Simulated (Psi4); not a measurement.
**revPBE/6-31G(d) (spherical functions) run of CHClGaNO (SMILES O=C=[N][GaH][Cl])**

Aim: the vertical ionisation energy of CHClGaNO at revPBE/6-31G* (spherical functions), from 2 runs. 

The results are computed with Psi4 1.11.

1 further run of the same task is left out (set aside as unsound or not needed).

### 1 The molecule

CHClGaNO has 6 atoms, charge 0, and is taken as a singlet. As SMILES, `O=C=[N][GaH][Cl]`. The shape is that of a PBE0-D4/def2-TZVP optimisation. This is one conformer, not always the lowest.

Bond lengths: O1–C2 1.163 Å, C2–N3 1.203 Å, N3–Ga4 1.824 Å, Ga4–Cl5 2.132 Å, Ga4–H6 1.540 Å. Angles: O1–C2–N3 176.4°, C2–N3–Ga4 142.4°, N3–Ga4–Cl5 115.2°, N3–Ga4–H6 121.8°, Cl5–Ga4–H6 123.0°.

### 2 Energy and forces at revPBE/6-31G(d) (spherical functions)

Input file chclgano.dat:

```
memory 1600 mb

molecule {
  0 1
  O     -0.700200    -2.626600    -0.696700
  C     -0.691800    -1.486000    -0.467600
  N     -0.756800    -0.304700    -0.247900
  Ga     0.248500     1.124400     0.275700
  Cl     2.297400     0.694600     0.677800
  H     -0.354900     2.534400     0.412700
  symmetry c1
}

set {
  puream true
  e_convergence 1e-09
  d_convergence 1e-08
  scf_type pk
  dft_radial_points 99
  dft_spherical_points 590
}

result, w = gradient('revpbe/6-31G*', return_wfn=True)
print_variables()
```

On the command line:

```sh
$ psi4 chclgano.dat chclgano.out -n 1
```

chclgano.out (excerpt; [...] marks lines left out):

```text
[...]
  Running in c1 symmetry.
[...]
  Nuclear repulsion =  378.168382856798132
[...]
  Multiplicity = 1
[...]
  Nalpha       = 35
  Nbeta        = 35
[...]
    Number of basis functions: 94
[...]
   @RKS iter   1: -2550.88820803410817   -8.32227e-01   3.37871e-02 ADIIS/DIIS
[...]
   @RKS iter  16: -2553.24881271161212   -2.72848e-12   3.86577e-09 DIIS
[...]
    Orbital Energies [Eh]
    ---------------------
    Doubly Occupied:
       1A   -371.007922     2A   -100.673163     3A    -45.414353
       4A    -40.254501     5A    -40.250731     6A    -40.250020
       7A    -18.833414     8A    -14.033553     9A    -10.034822
      10A     -9.176548    11A     -6.992759    12A     -6.986892
      13A     -6.985518    14A     -5.349325    15A     -3.677720
      16A     -3.669650    17A     -3.666895    18A     -1.022623
      19A     -0.858960    20A     -0.800003    21A     -0.786475
      22A     -0.785108    23A     -0.784143    24A     -0.783333
      25A     -0.730501    26A     -0.505059    27A     -0.443519
      28A     -0.411634    29A     -0.410229    30A     -0.382899
      31A     -0.334570    32A     -0.300436    33A     -0.287460
      34A     -0.268306    35A     -0.265733
[...]
  @RKS Final Energy: -2553.24881271161212
   => Energetics <=
    Nuclear Repulsion Energy =            378.1683828567981323
    One-Electron Energy =               -4300.0838723647648294
    Two-Electron Energy =                1492.9861070209124136
    DFT Exchange-Correlation Energy =    -124.3194302245572942
    Empirical Dispersion Energy =           0.0000000000000000
    VV10 Nonlocal Energy =                  0.0000000000000000
    Total Energy =                      -2553.2488127116121177
[...]
 Multipole Moments:
 ------------------------------------------------------------------------------------
     Multipole            Electronic (a.u.)      Nuclear  (a.u.)        Total (a.u.)
 ------------------------------------------------------------------------------------
 L = 1.  Multiply by 2.5417464519 to convert [e a0] to [Debye]
 Dipole X            :          0.8004414           -1.0890855           -0.2886440
 Dipole Y            :          4.6155397           -3.8438148            0.7717250
 Dipole Z            :          1.1090841           -1.0242108            0.0848734
 Magnitude           :                                                    0.8282984
[...]
  -Total Gradient:
     Atom            X                  Y                   Z
    ------   -----------------  -----------------  -----------------
       1        0.001192816745     0.051885838106     0.010611862351
       2       -0.004375938205    -0.006821753916    -0.002395960714
       3        0.010037457662    -0.036186631018    -0.004817541967
       4        0.003226543621    -0.005334908396    -0.000295029296
       5       -0.012271461310     0.001968590684    -0.002528390608
       6        0.002187462059    -0.005522385053    -0.000577927292
[...]
```

It took 18 s on 1 thread of Intel Xeon 6975P-C (Granite Rapids), shared host; peak memory 0.7 GiB.

### 3 The doublet cation, same level

Input file chclgano.json:

```json
{
 "schema_name": "qcschema_input",
 "schema_version": 1,
 "molecule": {
  "schema_name": "qcschema_molecule",
  "schema_version": 2,
  "symbols": ["O", "C", "N", "Ga", "Cl", "H"],
  "geometry": [-1.32318623, -4.96355464, -1.31657219, -1.30731253, -2.80813302, -0.88363594, -1.43014473, -0.57579955, -0.46846311, 0.46959694, 2.12480805, 0.52099749, 4.3414568, 1.31260377, 1.28085637, -0.6706638, 4.78932189, 0.77988997],
  "molecular_charge": 1,
  "molecular_multiplicity": 2,
  "fix_symmetry": "c1",
  "fix_com": true,
  "fix_orientation": true
 },
 "driver": "gradient",
 "model": {
  "method": "revpbe",
  "basis": "6-31G*"
 },
 "keywords": {
  "reference": "uks",
  "puream": true,
  "e_convergence": 1e-09,
  "d_convergence": 1e-08,
  "scf_type": "pk",
  "dft_radial_points": 99,
  "dft_spherical_points": 590,
  "maxiter": 100
 }
}
```

On the command line:

```sh
$ psi4 --qcschema chclgano.json -n 1 --memory 1600MB
```

stdout (excerpt; [...] marks lines left out):

```text
[...]
  Running in c1 symmetry.
[...]
  Nuclear repulsion =  378.168383066356114
[...]
  Multiplicity = 2
[...]
  Nalpha       = 35
  Nbeta        = 34
[...]
    Number of basis functions: 94
[...]
   @UKS iter   1: -2550.33574520486127   -2.79754e-01   3.41057e-02 ADIIS/DIIS
[...]
   @UKS iter  24: -2552.86708741105986   -4.54747e-12   2.14707e-09 DIIS
[...]
   @S^2 Observed:                7.546072723E-01
[...]
  @UKS Final Energy: -2552.86708741105986
   => Energetics <=
    Nuclear Repulsion Energy =            378.1683830663561139
    One-Electron Energy =               -4283.8502519256435335
    Two-Electron Energy =                1476.7813755545935237
    DFT Exchange-Correlation Energy =    -123.9665941063657328
    Empirical Dispersion Energy =           0.0000000000000000
    VV10 Nonlocal Energy =                  0.0000000000000000
    Total Energy =                      -2552.8670874110598561
[...]
 Multipole Moments:
 ------------------------------------------------------------------------------------
     Multipole            Electronic (a.u.)      Nuclear  (a.u.)        Total (a.u.)
 ------------------------------------------------------------------------------------
 L = 1.  Multiply by 2.5417464519 to convert [e a0] to [Debye]
 Dipole X            :        -58.7696024           59.2512288            0.4816264
 Dipole Y            :        -31.9164265           32.3848034            0.4683770
 Dipole Z            :        -19.3975673           19.5917355            0.1941683
 Magnitude           :                                                    0.6993156
[...]
  -Total Gradient:
     Atom            X                  Y                   Z
    ------   -----------------  -----------------  -----------------
       1        0.000705407844     0.039416975684     0.008013467468
       2        0.001551916539     0.025642650275     0.005477781108
       3        0.006970388224    -0.029864166939    -0.004291587154
       4        0.003548278663    -0.041998318364    -0.007513005206
       5       -0.014145123280     0.010142039100    -0.001348426027
       6        0.001365675957    -0.003350058461    -0.000341225646
[...]
```

The result, in JSON:

```text
{
 "driver": "gradient",
 "model": {
  "method": "revpbe",
  "basis": "6-31G*"
 },
 "success": true,
 "return_result": [0.0007054078441375189, 0.039416975684103184, 0.008013467467756274, 0.001551916538762542, 0.02564265027508708, 0.005477781108275612, 0.006970388224471463, -0.02986416693941396, -0.004291587154042778, 0.0035482786629614706, -0.0419983183637384, -0.00751300520620643, -0.01414512327971365, 0.010142039100251916, -0.0013484260272114412, 0.001365675957193939, -0.003350058461356331, -0.0003412256463049372],
 "properties": {
  "calcinfo_nbasis": 94,
  "calcinfo_nmo": 94,
  "calcinfo_nalpha": 35,
  "calcinfo_nbeta": 34,
  "calcinfo_natom": 6,
  "nuclear_repulsion_energy": 378.1683830663561,
  "return_energy": -2552.86708741106,
  "return_gradient": [0.0007054078441375189, 0.039416975684103184, 0.008013467467756274, 0.001551916538762542, 0.02564265027508708, 0.005477781108275612, 0.006970388224471463, -0.02986416693941396, -0.004291587154042778, 0.0035482786629614706, -0.0419983183637384, -0.00751300520620643, -0.01414512327971365, 0.010142039100251916, -0.0013484260272114412, 0.001365675957193939, -0.003350058461356331, -0.0003412256463049372],
  "scf_one_electron_energy": -4283.8502519256435,
  "scf_two_electron_energy": 1476.7813755545935,
  "scf_xc_energy": -123.96659410636573,
  "scf_dipole_moment": [0.48162638079005404, 0.46837695641349697, 0.1941682585335478],
  "scf_total_energy": -2552.86708741106,
  "scf_total_gradient": [0.0007054078441375189, 0.039416975684103184, 0.008013467467756274, 0.001551916538762542, 0.02564265027508708, 0.005477781108275612, 0.006970388224471463, -0.02986416693941396, -0.004291587154042778, 0.0035482786629614706, -0.0419983183637384, -0.00751300520620643, -0.01414512327971365, 0.010142039100251916, -0.0013484260272114412, 0.001365675957193939, -0.003350058461356331, -0.0003412256463049372],
  "scf_iterations": 24
 }
}
```

It took 29 s on 1 thread of Intel Xeon 6975P-C (Granite Rapids), shared host; peak memory 0.7 GiB.

### 4 Results

At revPBE/6-31G* (spherical functions):

```
                                          quantity           value
                    singlet CHClGaNO: total energy  -2553.24881 Eh
                   singlet CHClGaNO: dipole moment          2.11 D
                     singlet CHClGaNO: HOMO energy        -7.23 eV
                     singlet CHClGaNO: LUMO energy        -2.46 eV
                   singlet CHClGaNO: HOMO–LUMO gap         4.77 eV
        singlet CHClGaNO: largest force on an atom      2.724 eV/Å
                      doublet cation: total energy  -2552.86709 Eh
doublet cation: HOMO energy (highest over α and β)       -13.70 eV
 doublet cation: LUMO energy (lowest over α and β)       -13.48 eV
                              doublet cation: ⟨S²⟩           0.755
          doublet cation: largest force on an atom      2.201 eV/Å
vertical ionisation energy (to the doublet cation)       10.387 eV
```

What this shows: The vertical ionisation energy comes to 10.39 eV (1002 kJ/mol). The largest force (singlet CHClGaNO) is 2.72 eV/Å: the shape isn't a stationary point for this species at this level. −ε(HOMO) before ionisation, 7.23 eV, is 3.16 eV below this ionisation energy.
